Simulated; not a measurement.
**SnH2S2F2 (SMILES [F][Sn]([F])([SH])[SH]) at PBE/def2-SVP (core potential)**

Aim: the energy change on altering one bond length of SnH2S2F2 at PBE/def2-SVP (core potential), from 2 runs. 

The calculation is run with an electronic-structure code.

45 further runs of the same task are left out: 45 set aside as unsound or not needed. Runs told in other sessions of the task aren't counted.

## (1) The system as given

SnH2S2F2: 7 atoms, total charge 0, spin state singlet. SMILES: `[F][Sn]([F])([SH])[SH]`. The shape is that of a PBE0-D4/def2-TZVP optimisation. This is one conformer, not always the lowest.

Bond lengths: F1–Sn2 1.902 Å, Sn2–F3 1.906 Å, Sn2–S4 2.359 Å, Sn2–S5 2.362 Å, S4–H6 1.346 Å, S5–H7 1.346 Å. Angles: F1–Sn2–F3 102.6°, F1–Sn2–S4 105.1°, F1–Sn2–S5 112.8°, F3–Sn2–S4 113.0°, F3–Sn2–S5 105.0°, S4–Sn2–S5 117.6°, Sn2–S4–H6 91.6°, Sn2–S5–H7 90.4°.

## (2) A single-point energy at PBE/def2-SVP (core potential)

File job.yaml:

```yaml
crystal:
  periodic: [false, false, false]
  atoms:
    - {symbol: F, position_ang: [0.246200, -2.260000, 0.562200]}
    - {symbol: Sn, position_ang: [0.078900, -0.394700, 0.232400]}
    - {symbol: F, position_ang: [1.629500, 0.318000, 1.082100]}
    - {symbol: S, position_ang: [-1.928000, 0.238900, 1.297200]}
    - {symbol: S, position_ang: [0.326700, 0.156800, -2.051400]}
    - {symbol: H, position_ang: [-1.920300, 1.436500, 0.683700]}
    - {symbol: H, position_ang: [1.628300, 0.436500, -1.851900]}
basis:
  gaussian:
    orbitals: def2-SVP
hamiltonian:
  xc: pbe
accuracy: high
output: {orbitals: {seedname: orbitals}}
```

Launch:

```sh
$ dft run job.yaml --threads 1 --pin off --max-ram 2610MiB --events-out events.jsonl --progress --plain --runs-dir runs
```

The log of the run:

```text
Warning: RAYON_NUM_THREADS=1 ignored (pool sized by the plan → 1); use --threads N
Functional definition: PBE
  name "PBE"
  parameter kappa = 0.804
  parameter beta = 0.06672455060314922
  exchange = pbe_x(kappa = kappa, mu = beta*pi^2/3)
  correlation = pbe_c(beta = beta)
2157 factors; integrals over basis functions are off by at most 1.4e-8 eV
mean field evaluation 1: about -32940.7421 eV, gradient 5.3e1 eV
mean field evaluation 2: about -32905.9512 eV, gradient 1.5e2 eV
mean field evaluation 4: about -32945.4217 eV, gradient 9.2e0 eV
mean field evaluation 8: about -32945.6526 eV, gradient 6.7e-1 eV
mean field evaluation 16: about -32945.6535 eV, gradient 8.5e-5 eV
mean field -32945.65348909 eV, -1210.7304343580 hartree, gradient 7.4e-8 eV, S^2 0.000000; 0 other end points of the search recorded, 0 dependent functions left out
reference -32945.65349292 eV, -1210.7304344987 hartree; 37, 37 occupied and 63, 63 virtual orbitals, 2157 factors
Total energy: -32945.65349292 eV, -1210.7304344987 hartree
```

Run time: 8.7 s. Hardware: 1 thread of Arm Neoverse V2, shared host; peak memory 0.27 GiB.

## (3) The distorted shape

job.yaml: that of step 2 with these lines changed.

```diff
@@ -3,3 +3,3 @@
   atoms:
-    - {symbol: F, position_ang: [0.246200, -2.260000, 0.562200]}
+    - {symbol: F, position_ang: [0.271291, -2.539750, 0.611662]}
     - {symbol: Sn, position_ang: [0.078900, -0.394700, 0.232400]}
@@ -11,6 +11,4 @@
 basis:
-  gaussian:
-    orbitals: def2-SVP
-hamiltonian:
-  xc: pbe
+  gaussian: {orbitals: def2-SVP}
+hamiltonian: {xc: pbe}
 accuracy: high
```

Launch:

```sh
$ dft run job.yaml --threads 1 --pin off --max-ram 2610MiB --events-out events.jsonl --progress --plain --runs-dir runs
```

The log of the run:

```text
Warning: RAYON_NUM_THREADS=1 ignored (pool sized by the plan → 1); use --threads N
Functional definition: PBE
  name "PBE"
  parameter kappa = 0.804
  parameter beta = 0.06672455060314922
  exchange = pbe_x(kappa = kappa, mu = beta*pi^2/3)
  correlation = pbe_c(beta = beta)
2141 factors; integrals over basis functions are off by at most 7.2e-9 eV
mean field evaluation 1: about -32939.6415 eV, gradient 5.5e1 eV
mean field evaluation 2: about -32805.4799 eV, gradient 2.5e2 eV
mean field evaluation 4: about -32943.3681 eV, gradient 3.3e1 eV
mean field evaluation 8: about -32945.2440 eV, gradient 8.8e-1 eV
mean field evaluation 16: about -32945.2442 eV, gradient 2.3e-4 eV
mean field -32945.24418535 eV, -1210.7153927229 hartree, gradient 1.9e-8 eV, S^2 0.000000; 0 other end points of the search recorded, 0 dependent functions left out
reference -32945.24418920 eV, -1210.7153928646 hartree; 37, 37 occupied and 63, 63 virtual orbitals, 2141 factors
Total energy: -32945.24418920 eV, -1210.7153928646 hartree
```

It took 8.7 s on 1 thread of Arm Neoverse V2, shared host; peak memory 0.26 GiB.

## (4) What came out

At PBE/def2-SVP (core potential):

| quantity | value |
| --- | --- |
| first shape: total energy | -1210.73043 Eh |
| first shape: HOMO energy | -7.00 eV |
| first shape: LUMO energy | -3.13 eV |
| first shape: HOMO–LUMO gap | 3.87 eV |
| distorted shape: total energy | -1210.71539 Eh |
| distorted shape: HOMO energy | -7.15 eV |
| distorted shape: LUMO energy | -3.72 eV |
| distorted shape: HOMO–LUMO gap | 3.43 eV |
| energy change with the F1–Sn2 bond stretched from 1.902 to 2.187 Å | 0.409 eV |

**Reading.** With the F1–Sn2 bond stretched from 1.902 to 2.187 Å the energy rises by 0.41 eV (39.5 kJ/mol). The first shape isn't relaxed at this level, so the change isn't measured from a minimum.
